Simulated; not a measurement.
# Li2InOsC6N6: a trial structure relaxed, part 3 of 3

Aim: relax a trial structure of Li2InOsC6N6 and see where it ends.

DFT PBE, scalar-relativistic, plane waves, PAW. The steps go on from the part before.

### 4 Full relaxation

The end of the coarse run is made exact in the group found at a tolerance of 0.06 Å and reduced to its primitive cell. The moments had died out, so spin is switched off.

The input, input.yaml:

```yaml
crystal:
  lattice:
    - [0.0, 5.4035768549, 5.4035768549]
    - [5.4035768549, 0.0, 5.4035768549]
    - [5.4035768549, 5.4035768549, 0.0]
  atoms:
    - { symbol: Li, position: [0.25, 0.25, 0.25] }
    - { symbol: Li, position: [0.75, 0.75, 0.75] }
    - { symbol: In, position: [0.5, 0.5, 0.5] }
    - { symbol: Os, position: [0.0, 0.0, 0.0] }
    - { symbol: C, position: [0.8133087841, 0.1866912159, 0.1866912159] }
    - { symbol: C, position: [0.1866912159, 0.8133087841, 0.1866912159] }
    - { symbol: C, position: [0.1866912159, 0.1866912159, 0.8133087841] }
    - { symbol: C, position: [0.1866912159, 0.8133087841, 0.8133087841] }
    - { symbol: C, position: [0.8133087841, 0.1866912159, 0.8133087841] }
    - { symbol: C, position: [0.8133087841, 0.8133087841, 0.1866912159] }
    - { symbol: "N", position: [0.7045846165, 0.2954153835, 0.2954153835] }
    - { symbol: "N", position: [0.2954153835, 0.7045846165, 0.2954153835] }
    - { symbol: "N", position: [0.2954153835, 0.2954153835, 0.7045846165] }
    - { symbol: "N", position: [0.2954153835, 0.7045846165, 0.7045846165] }
    - { symbol: "N", position: [0.7045846165, 0.2954153835, 0.7045846165] }
    - { symbol: "N", position: [0.7045846165, 0.7045846165, 0.2954153835] }
basis:
  ecutwfc: 420
kpoints:
  mp_grid: { grid: [6, 6, 6] }
hamiltonian:
  xc: pbe
scf:
  occupations: { method: gaussian, width: 0.1 }
output:
  forces: true
  stress: true
  eigenvalues: true
  write_density: true
  write_potential: true
  elf: true
  volumetric_format: npy
relax:
  adjacent_minimum: "off"
  f_tol: 0.01
  max_steps: 80
  cell: { stress_tol: 0.05 }
```

Command:

```bash
dft run input.yaml --threads 1 --pin off --max-ram 2560MiB --backend cpu --events-out ev --progress --plain --runs-dir out
```

Output:

```text
Warning: RAYON_NUM_THREADS=1 ignored (pool sized by the plan → 1); use --threads N
Engine: dft, x86_64-unknown-linux-gnu
Pseudopotentials: kind: paw
Pseudopotential: Li, paw, valence charge 3, recommended cutoff 420 eV (normal), Li.paw
Pseudopotential: In, paw, valence charge 13, recommended cutoff 420 eV (normal), In.paw
Pseudopotential: Os, paw, valence charge 16, recommended cutoff 420 eV (normal), Os.paw
Pseudopotential: C, paw, valence charge 4, recommended cutoff 420 eV (normal), C.paw
Pseudopotential: N, paw, valence charge 5, recommended cutoff 420 eV (normal), N.paw
Functional definition: PBE
  parameter kappa = 0.804
  parameter beta = 0.06672455060314922
  exchange = pbe_x(kappa = kappa, mu = beta*pi^2/3)
  correlation = pbe_c(beta = beta)
Crystal: 16 atoms, lattice volume = 315.554 Å³
Basis set: ecut = 420 eV, 6183 PW (Γ), exchange–correlation on 108×108×108 points (8 copies of the dense FFT grid, shifted against one another)
Bands: 61, of which v1, the nominal top of the filled ones, is band 45 counted from 1 (44 counted from 0)
Symmetry: 48 space group operations
Space group: Fm-3m (ITA 225), of the structure as read, at distance tolerance 6.8e-5 Å
k-points: 16 of 216
Non-local potential: Li, projectors of the file, l = 0: 3, l = 1: 2, l = 2: 1
Non-local potential: In, projectors of the file, l = 0: 2, l = 1: 2, l = 2: 2, l = 3: 2
Non-local potential: Os, projectors of the file, l = 0: 3, l = 1: 2, l = 2: 2, l = 3: 1
Non-local potential: C, projectors of the file, l = 0: 2, l = 1: 2, l = 2: 1
Non-local potential: N, projectors of the file, l = 0: 2, l = 1: 2, l = 2: 1
PAW form: soft (Blöchl's): semilocal exchange-correlation on the pseudo side does not see the compensation charge
PAW one-centre angular grid: Li, 110 points (default); XC on 64 Gauss nodes
PAW one-centre angular grid: In, 590 points (default); XC on 64 Gauss nodes
PAW one-centre angular grid: Os, 590 points (default); XC on 64 Gauss nodes
PAW one-centre angular grid: C, 110 points (default); XC on 64 Gauss nodes
PAW one-centre angular grid: N, 110 points (default); XC on 64 Gauss nodes
Initial density: superposition of atomic densities (neutral atoms: chi_scale 0, normalization atom), corrected by the library's trained network
Initial wavefunctions: pseudopotential atomic-orbital guess
Functional: x = pbe(κ = 0.804, μ = 0.2195149727645171), c = pbe(β = 0.06672455060314922)
SCF iter   1: F=—  HF=-21197.935975 eV  |F-HF|=—  |Δ(HF+E_count)|=         —  Δρ=6.83e-3  dr2=4.29e-1  ethr=1.77e-3  ⟨swp⟩=7.2  Hψ=4498  notcnv=0
preconditioner: auto → LDOS  [insulator: Δε(μ)=0.098 eV  Ē_g=12.089 eV  σ=0.100 eV  W_gap=0.51  n_scr=58 (ndim 8)  ℏωp=18.3 eV  f_vac=0.323  D(μ)=3.10/eV (n_scr^D=14)  ε∞_Penn≈3.3  β→1.0]
SCF iter   2: F=—  HF=-21197.916249 eV  |F-HF|=—  |Δ(HF+E_count)|=   1.97e-2  Δρ=6.58e-3  dr2=2.35e-1  ethr=4.82e-4  ⟨swp⟩=2.1  Hψ=1738  notcnv=0  defer=136
SCF iter   3: F=—  HF=-21198.049260 eV  |F-HF|=—  |Δ(HF+E_count)|=   1.33e-1  Δρ=1.26e-2  dr2=1.02e0  ethr=2.64e-4  ⟨swp⟩=3.2  Hψ=1758  notcnv=0  defer=136  recentre
SCF iter   4: F=—  HF=-21197.908388 eV  |F-HF|=—  |Δ(HF+E_count)|=   1.41e-1  Δρ=2.72e-3  dr2=6.19e-2  ethr=2.64e-4  ⟨swp⟩=2.2  Hψ=1882  notcnv=0  defer=136
SCF iter   5: F=—  HF=-21197.906152 eV  |F-HF|=—  |Δ(HF+E_count)|=   2.24e-3  Δρ=1.79e-3  dr2=1.90e-2  ethr=6.96e-5  ⟨swp⟩=2.0  Hψ=1286  notcnv=0  defer=136
SCF iter   6: F=—  HF=-21197.904810 eV  |F-HF|=—  |Δ(HF+E_count)|=   1.34e-3  Δρ=4.34e-4  dr2=9.72e-4  ethr=2.13e-5  ⟨swp⟩=2.0  Hψ=1263  notcnv=0  defer=136
SCF iter   7: F=—  HF=-21197.906203 eV  |F-HF|=—  |Δ(HF+E_count)|=   1.39e-3  Δρ=1.33e-4  dr2=8.08e-5  ethr=1.09e-6  ⟨swp⟩=2.1  Hψ=1386  notcnv=0  defer=136
SCF iter   8: F=—  HF=-21197.906257 eV  |F-HF|=—  |Δ(HF+E_count)|=   5.38e-5  Δρ=3.30e-5  dr2=4.23e-6  ethr=9.08e-8  ⟨swp⟩=2.1  Hψ=1447  notcnv=0  defer=136
SCF iter   9: F=—  HF=-21197.906272 eV  |F-HF|=—  |Δ(HF+E_count)|=   1.50e-5  Δρ=9.85e-6  dr2=3.62e-7  ethr=4.75e-9  ⟨swp⟩=2.5  Hψ=1373  notcnv=0  defer=136
SCF iter  10: F=-21197.906274 eV  HF=-21197.906274 eV  |F-HF|=1.01e-7  |Δ(HF+E_count)|=   2.08e-6  Δρ=2.36e-6  dr2=2.04e-8  ethr=1.12e-10  ⟨swp⟩=16.4  Hψ=7700  notcnv=0
SCF 1 converged in 10 iterations: F = -21197.906274 eV  dr2 = 2.04e-8
relax step   1: F+E_penalty+E_count = -21197.90627425 eV  Δ(F+E_penalty+E_count) = +0.000e0 eV  max|allowed force component| = 7.867e-3 eV/Å  Δτ_max = 0.0000 Å  P = +0.096 GPa  Ω = 315.554 Å³  (10 SCF iters, dr2 threshold 1.00e-7 eV, accepted)
Crystal: 16 atoms, lattice volume = 316.062 Å³
Initial density: handed on by an earlier stage of this run
Initial wavefunctions: those handed on with the density
iter 1 solved again at ethr=3.04e-7 eV; its pass at ethr=3.10e-3 eV (dr2=2.71e-4 eV) is discarded
SCF iter   1: F=—  HF=-21197.905684 eV  |F-HF|=—  |Δ(HF+E_count)|=         —  Δρ=3.03e-4  dr2=2.23e-4  ethr=3.04e-7  ⟨swp⟩=2.5  Hψ=4215  notcnv=0
preconditioner: auto → LDOS  [insulator: Δε(μ)=0.098 eV  Ē_g=12.237 eV  σ=0.100 eV  W_gap=0.51  n_scr=58 (ndim 8)  ℏωp=18.3 eV  f_vac=0.280  D(μ)=3.09/eV (n_scr^D=14)  ε∞_Penn≈3.2  β→1.0]
SCF iter   2: F=—  HF=-21197.905770 eV  |F-HF|=—  |Δ(HF+E_count)|=   8.58e-5  Δρ=4.06e-4  dr2=8.82e-4  ethr=2.50e-7  ⟨swp⟩=2.4  Hψ=1602  notcnv=0  recentre
SCF iter   3: F=—  HF=-21197.905651 eV  |F-HF|=—  |Δ(HF+E_count)|=   1.18e-4  Δρ=1.76e-4  dr2=1.44e-4  ethr=2.50e-7  ⟨swp⟩=2.0  Hψ=1594  notcnv=0
SCF iter   4: F=—  HF=-21197.905628 eV  |F-HF|=—  |Δ(HF+E_count)|=   2.31e-5  Δρ=3.67e-5  dr2=7.07e-6  ethr=1.62e-7  ⟨swp⟩=2.0  Hψ=1372  notcnv=0
SCF iter   5: F=—  HF=-21197.905512 eV  |F-HF|=—  |Δ(HF+E_count)|=   1.17e-4  Δρ=1.05e-5  dr2=3.47e-7  ethr=7.95e-9  ⟨swp⟩=2.0  Hψ=1378  notcnv=0
SCF iter   6: F=—  HF=-21197.905512 eV  |F-HF|=—  |Δ(HF+E_count)|=   2.27e-8  Δρ=2.54e-6  dr2=5.13e-8  ethr=3.90e-10  ⟨swp⟩=2.1  Hψ=1455  notcnv=0
SCF iter   7: F=-21197.905512 eV  HF=-21197.905512 eV  |F-HF|=1.86e-10  |Δ(HF+E_count)|=   8.73e-9  Δρ=9.90e-7  dr2=6.33e-9  ethr=2.60e-11  ⟨swp⟩=8.2  Hψ=5039  notcnv=0
SCF 2 converged in 7 iterations: F = -21197.905512 eV  dr2 = 6.33e-9
relax step   2: F+E_penalty+E_count = -21197.90551167 eV  Δ(F+E_penalty+E_count) = +7.626e-4 eV  max|allowed force component| = 5.775e-3 eV/Å  Δτ_max = 0.0012 Å  P = -0.005 GPa  Ω = 316.062 Å³  energy of the carried Pulay correction = -9.225e-4 eV  (7 SCF iters, dr2 threshold 2.31e-8 eV, accepted)
Initial wavefunctions: pseudopotential atomic-orbital guess (no wavefunctions were taken with the density)
iter 1 solved again at ethr=7.18e-8 eV; its pass at ethr=3.10e-3 eV (dr2=6.39e-5 eV) is discarded
SCF iter   1: F=—  HF=-21197.906350 eV  |F-HF|=—  |Δ(HF+E_count)|=         —  Δρ=5.39e-6  dr2=1.76e-8  ethr=7.18e-8  ⟨swp⟩=3.6  Hψ=7152  notcnv=0
preconditioner: auto → LDOS  [insulator: Δε(μ)=0.098 eV  Ē_g=12.240 eV  σ=0.100 eV  W_gap=0.51  n_scr=58 (ndim 8)  ℏωp=18.3 eV  f_vac=0.279  D(μ)=3.09/eV (n_scr^D=14)  ε∞_Penn≈3.2  β→1.0]
SCF iter   2: F=—  HF=-21197.906245 eV  |F-HF|=—  |Δ(HF+E_count)|=   1.05e-4  Δρ=2.70e-6  dr2=4.45e-8  ethr=1.97e-11  ⟨swp⟩=3.1  Hψ=2298  notcnv=0
SCF iter   3: F=—  HF=-21197.906245 eV  |F-HF|=—  |Δ(HF+E_count)|=   1.09e-8  Δρ=3.89e-6  dr2=1.17e-7  ethr=1.97e-11  ⟨swp⟩=3.0  Hψ=1803  notcnv=0  recentre
SCF iter   4: F=—  HF=-21197.906245 eV  |F-HF|=—  |Δ(HF+E_count)|=   1.78e-8  Δρ=3.87e-7  dr2=1.11e-9  ethr=1.97e-11  ⟨swp⟩=2.0  Hψ=1641  notcnv=0
SCF iter   5: F=—  HF=-21197.906245 eV  |F-HF|=—  |Δ(HF+E_count)|=  6.91e-11  Δρ=1.77e-7  dr2=1.98e-10  ethr=1.25e-12  ⟨swp⟩=2.0  Hψ=1371  notcnv=0
SCF iter   6: F=-21197.906245 eV  HF=-21197.906245 eV  |F-HF|=4.00e-11  |Δ(HF+E_count)|=  5.82e-11  Δρ=1.10e-7  dr2=5.53e-11  ethr=1.00e-12  ⟨swp⟩=7.5  Hψ=4605  notcnv=0
SCF 3 converged in 6 iterations: F = -21197.906245 eV  dr2 = 5.53e-11
relax step   3: F+E_penalty+E_count = -21197.90624506 eV  Δ(F+E_penalty+E_count) = -7.334e-4 eV  max|allowed force component| = 5.683e-3 eV/Å  Δτ_max = 0.0000 Å  P = -0.000 GPa  Ω = 316.062 Å³  stress off target by 4.88e-4 GPa  SCF on the basis re-selected at this cell (its energy is not comparable with the rows above)  (6 SCF iters)
basis re-selected at this cell: Δ(F+E_penalty+E_count) = -7.334e-4 eV, ΔP = +0.004 GPa vs the last step (what re-selecting the basis moved, of the pressure what is left beyond the Pulay correction that the steps carried, after the strain that the cell walked since its last selection, with what the two solves' SCF thresholds leave and, on support functions, any second-order correction that the steps lacked; it is no measure of the basis error at this ecutwfc). This SCF's stress stands 4.88e-4 GPa from its target on what of the cell is left free (relax.cell.stress_tol is 5.00e-2 GPa) and its largest allowed force component is 5.68e-3 eV/Å (relax.f_tol is 1.00e-2 eV/Å): within both
SCF converged after 6 iterations
Free energy (F): -21197.906245 eV
Harris-Foulkes:  -21197.906245 eV  (|F-HF|=4.00e-11)
Internal energy: -21197.890789 eV  (E = F + TS)
E sigma→0 (E₀):  -21197.898517 eV
Entropy (-TS):   -0.015456 eV (-0.966 meV/atom)
Fermi energy:    4.640105 eV
--- Per-component energies (eV) ---
  E_band       = -1056.941266
  E_kinetic    = 2131.578672
  E_local      = -9097.060706  (includes V_loc(G=0)·N_el)
  E_nonlocal   = 755.257267
  E_hartree    = 3526.295094
  E_xc         = -1128.966521
  E_vxc        = -1194.363724  (∫ρ·V_xc dr)
  E_paw        = -14576.059005  (= ΣΔE_a)
  E_vpaw       = -704.943913  (= ΣTr[D̂ρ^β])
  E_aug_tail   = 0.000621  (compensation charges beyond the density's cutoff)
  E_ewald      = -2808.936211
  E_smearing   = -0.015456  (= −TS)
  E_closure    = -0.000000  (closes the sum)
  Σ components = -21197.906245   (vs F -21197.906245, Δ=0.00e0)
--- Forces (eV/Å), atoms counted from 1 ---
  atom   1  Li     0.00000000     0.00000000     0.00000000
  atom   2  Li    -0.00000000    -0.00000000    -0.00000000
  atom   3  In     0.00000000    -0.00000000    -0.00000000
  atom   4  Os     0.00000000    -0.00000000    -0.00000000
  atom   5  C     -0.00037710    -0.00000000    -0.00000000
  atom   6  C     -0.00000000    -0.00037710    -0.00000000
  atom   7  C      0.00000000    -0.00000000    -0.00037710
  atom   8  C      0.00037710     0.00000000     0.00000000
  atom   9  C      0.00000000     0.00037710     0.00000000
  atom  10  C      0.00000000     0.00000000     0.00037710
  atom  11  N      0.00568262    -0.00000000    -0.00000000
  atom  12  N     -0.00000000     0.00568262    -0.00000000
  atom  13  N     -0.00000000    -0.00000000     0.00568262
  atom  14  N     -0.00568262     0.00000000     0.00000000
  atom  15  N      0.00000000    -0.00568262     0.00000000
  atom  16  N      0.00000000     0.00000000    -0.00568262
  max |Σ_I F_I| component: 2.46e-17 eV/Å
--- Stress (GPa, compression-positive) ---
       -0.000488      -0.000000       0.000000
       -0.000000      -0.000488      -0.000000
        0.000000      -0.000000      -0.000488
  P = ⅓ Tr σ = -0.0005 GPa (-0.005 kbar)
--- Band table (eV; the first three rows and the last of 16) ---
  k-point 0: bands = ["-83.4194", "-45.7070", "-45.7070", "-42.9248", "-42.9248", "-42.9248", "-15.8555", "-15.6625", "-15.6625", "-15.6409", "-15.6409", "-15.6409", "-12.3227", "-12.3227", "-12.0740", "-12.0740", "-12.0740", "-7.8044", "-5.6755", "-5.4239", "-5.4239", "-5.2997", "-5.2997", "-5.2997", "-3.0313", "-3.0313", "-3.0313", "-2.3792", "-2.3792", "-2.3792", "-2.2930", "-2.2930", "-1.7047", "-1.7047", "-1.7047", "-1.5967", "-1.5967", "-1.5967", "-1.2329", "-1.2329", "-1.2329", "0.7478", "0.7478", "0.7478", "3.9082", "5.0715", "5.6607", "5.6607", "5.6607", "6.3225", "6.5886", "6.5886", "6.5886", "6.6831", "6.6831", "6.6831", "7.3276", "7.3276", "7.3276", "7.7074", "7.7074"]
  k-point 1: bands = ["-83.4194", "-45.7070", "-45.7070", "-42.9248", "-42.9248", "-42.9248", "-15.8427", "-15.6669", "-15.6669", "-15.6552", "-15.6364", "-15.6364", "-12.3229", "-12.3229", "-12.0740", "-12.0740", "-12.0740", "-7.7247", "-6.1121", "-5.6324", "-5.6324", "-4.9924", "-4.9924", "-4.8651", "-3.0360", "-3.0138", "-3.0138", "-2.7959", "-2.7959", "-2.4759", "-2.1234", "-2.1234", "-1.7573", "-1.7573", "-1.6763", "-1.6056", "-1.4936", "-1.4936", "-1.2675", "-1.1764", "-1.1764", "0.7852", "0.8095", "0.8095", "4.0282", "5.0970", "5.5819", "5.7148", "5.7148", "6.3829", "6.4437", "6.4437", "6.6668", "6.7231", "6.7572", "6.7572", "7.1397", "7.3363", "7.3363", "7.3875", "7.3875"]
  k-point 2: bands = ["-83.4194", "-45.7070", "-45.7070", "-42.9248", "-42.9248", "-42.9248", "-15.8083", "-15.6925", "-15.6732", "-15.6732", "-15.6300", "-15.6300", "-12.3234", "-12.3234", "-12.0739", "-12.0739", "-12.0739", "-7.4922", "-6.6522", "-5.7898", "-5.7898", "-4.5445", "-4.5445", "-4.3604", "-3.4180", "-3.4180", "-3.0625", "-2.8799", "-2.8799", "-2.6913", "-2.1275", "-2.1275", "-1.8125", "-1.8125", "-1.6225", "-1.5972", "-1.4808", "-1.4808", "-1.3589", "-0.9739", "-0.9739", "0.8558", "0.9281", "0.9281", "4.3531", "5.0471", "5.5046", "5.8032", "5.8032", "6.3677", "6.3677", "6.4794", "6.7543", "6.8074", "6.8074", "6.8201", "6.8588", "6.9750", "6.9750", "7.3705", "7.3705"]
  k-point 15: bands = ["-83.4194", "-45.7070", "-45.7070", "-42.9248", "-42.9248", "-42.9248", "-15.7762", "-15.7387", "-15.6686", "-15.6432", "-15.6425", "-15.6376", "-12.3349", "-12.3232", "-12.0740", "-12.0739", "-12.0738", "-7.2714", "-6.8754", "-5.6632", "-5.2326", "-5.2063", "-5.0801", "-4.3072", "-3.3412", "-3.0434", "-3.0303", "-2.7218", "-2.7021", "-2.6986", "-2.2680", "-2.1430", "-1.8729", "-1.8318", "-1.7981", "-1.7768", "-1.5858", "-1.3882", "-1.1031", "-1.0975", "-1.0502", "0.8577", "1.0824", "1.2013", "4.9199", "5.1022", "5.6968", "5.7499", "5.8355", "5.8987", "6.0898", "6.1184", "6.1870", "6.3973", "6.5653", "6.7619", "6.8585", "6.9451", "7.2113", "7.4106", "7.4672"]
--- Relaxed structure (2 steps of the walk, 2 accepted, 1 SCFs on fresh bases) ---
  F+E_penalty+E_count = -21197.90624506 eV   max|allowed force component| = 5.683e-3 eV/Å   (the final SCF, on the basis selected at the relaxed cell)
  cell:  # Å, volume = 316.0622 Å³
    - [-1.5923037602798716e-35, 5.406474876569676, 5.406474876569676]
    - [5.406474876569676, 1.1345164291994085e-35, 5.406474876569676]
    - [5.406474876569676, 5.406474876569676, 1.1345164291994085e-35]
  atoms:
    - { symbol: Li, position: [0.25, 0.25, 0.25] }
    - { symbol: Li, position: [0.7500000000000001, 0.7500000000000001, 0.7500000000000001] }
    - { symbol: In, position: [0.5, 0.5, 0.5] }
    - { symbol: Os, position: [-1.1286296806717465e-20, -1.2540329785240595e-21, 6.270164892620872e-21] }
    - { symbol: C, position: [0.8133679010132129, 0.18663209898678712, 0.18663209898678712] }
    - { symbol: C, position: [0.18663209898678712, 0.8133679010132129, 0.18663209898678712] }
    - { symbol: C, position: [0.1866320989867871, 0.1866320989867871, 0.8133679010132129] }
    - { symbol: C, position: [0.18663209898678712, 0.8133679010132129, 0.8133679010132129] }
    - { symbol: C, position: [0.8133679010132129, 0.18663209898678712, 0.8133679010132129] }
    - { symbol: C, position: [0.8133679010132129, 0.8133679010132129, 0.18663209898678712] }
    - { symbol: N, position: [0.704691983814728, 0.29530801618527225, 0.29530801618527225] }
    - { symbol: N, position: [0.29530801618527225, 0.704691983814728, 0.29530801618527225] }
    - { symbol: N, position: [0.29530801618527225, 0.29530801618527225, 0.704691983814728] }
    - { symbol: N, position: [0.29530801618527225, 0.704691983814728, 0.704691983814728] }
    - { symbol: N, position: [0.704691983814728, 0.29530801618527225, 0.704691983814728] }
    - { symbol: N, position: [0.704691983814728, 0.704691983814728, 0.29530801618527225] }
```

It took 60 s on 1 thread of Intel Xeon Platinum 8375C at 2.90GHz (Ice Lake), shared host; peak memory 0.75 GiB.

The steps of the relaxation:

```csv
step,E - E(step 1) (eV/cell),largest force component (eV/Å),pressure (GPa),volume (Å³)
1,0.0000,0.0079,0.10,315.55
2,0.0008,0.0058,0.00,316.06
3,0.0000,0.0057,0.00,316.06
```

Step 1 is the start. Step 3 repeats the geometry before it on a plane-wave basis chosen anew for that cell, so its energy need not be comparable with the rows above.

|  | before | after | change |
| --- | --- | --- | --- |
| a (Å) | 7.642 | 7.646 | +0.1 % |
| b (Å) | 7.642 | 7.646 | +0.1 % |
| c (Å) | 7.642 | 7.646 | +0.1 % |
| volume (Å³/atom) | 19.72 | 19.75 | +0.2 % |
| shortest distance (Å) | 1.175 | 1.175 | 0.0 % |
| space group (0.01 Å) | Fm-3m | Fm-3m | same |

Forces and stress were held to the start's 48 operations: a distortion of lower symmetry was not tested.

Density in a lattice plane of the grid's cell (edges 7.65 and 7.65 Å, at 0.187 of the third edge), which holds C.

Ten even steps from '0' (0.01 e/Å³) to '9' (2.16 e/Å³):
```
111110000000000001111111
123442100000000012443211
124776421000000124677521
112578963100000125897631
001246886310000025787531
000012345310000012454311
000000112210000000121100
000000000000000000000000
000000000000000000000000
000000000000000000000000
000000000000000010000000
000000000000000122210000
000000000000000124531000
000002740000000025863100
000000681000000014896200
000000010000000002687410
000000000000000001368631
000000000000000000135531
000000000000000000012221
100000000000000000001111
```
Columns run along the first of these edges and rows up along the second, over one cell in 24 and 20 even steps from the bottom left corner. Atoms in the plane (fractional): C at (0.81, 0.19), C at (0.19, 0.81), C at (0.81, 0.81).

ELF in the same plane.

Ten even steps from '0' (0.01) to '9' (0.94):
```
357764310000002346774233
369876643100013566788632
369734776410014677426963
248821688751004678821785
325764788774002678885576
311466788876200367888765
200024567776300036777654
100001234554100001455432
000000001221000000011210
000000000000001232000000
001000000000013566520000
011000001100014677764100
011001200110014678876410
001005970000002578887631
000002895000001367767752
100000143000000256411564
200000000000000026754676
310000000011000003689987
310000001110000001246775
223321000000000123322333
```
Columns run along the first of these edges and rows up along the second, over one cell in 24 and 20 even steps from the bottom left corner. Atoms in the plane (fractional): C at (0.81, 0.19), C at (0.19, 0.81), C at (0.81, 0.81).

Both are smooth fields of the valence electrons: close to the nuclei they are not physical.

Outside the cores ELF peaks at 0.92 in the shell around C, 0.6 Å from C; 0.90 in the shell around N, 0.7 Å from N; 0.86 between the atoms, 0.6 Å from N.

### 5 Summary of results

What follows sums up all 3 parts. Changes of volume or cell count from the first structure of part 1.

| quantity | value |
| --- | --- |
| symmetry at the end (tolerance 0.05 Å) | space group Fm-3m (No. 225) |
| conventional cell | a = 10.813 Å, b = 10.813 Å, c = 10.813 Å, α = 90.00°, β = 90.00°, γ = 90.00° |
| volume | 19.75 Å³/atom |
| energy over the elements (uncorrected; H, N, O, F and Cl as molecules) | +0.23 eV/atom |
| gap on the mesh | none (metal) |

In words: The space group Fm-3m (No. 225) is kept, and the volume per atom grows by 14.8 % from the first guess. The formation energy is positive, so the separate elements lie lower. No finished test with a distortion of lower symmetry is shown, so the end may be a saddle point. Spin-orbit coupling is left out for Os. A spin-polarised run here lost its starting moments, which speaks against magnetism, though one start doesn't rule it out. Other magnetic orders were not searched.
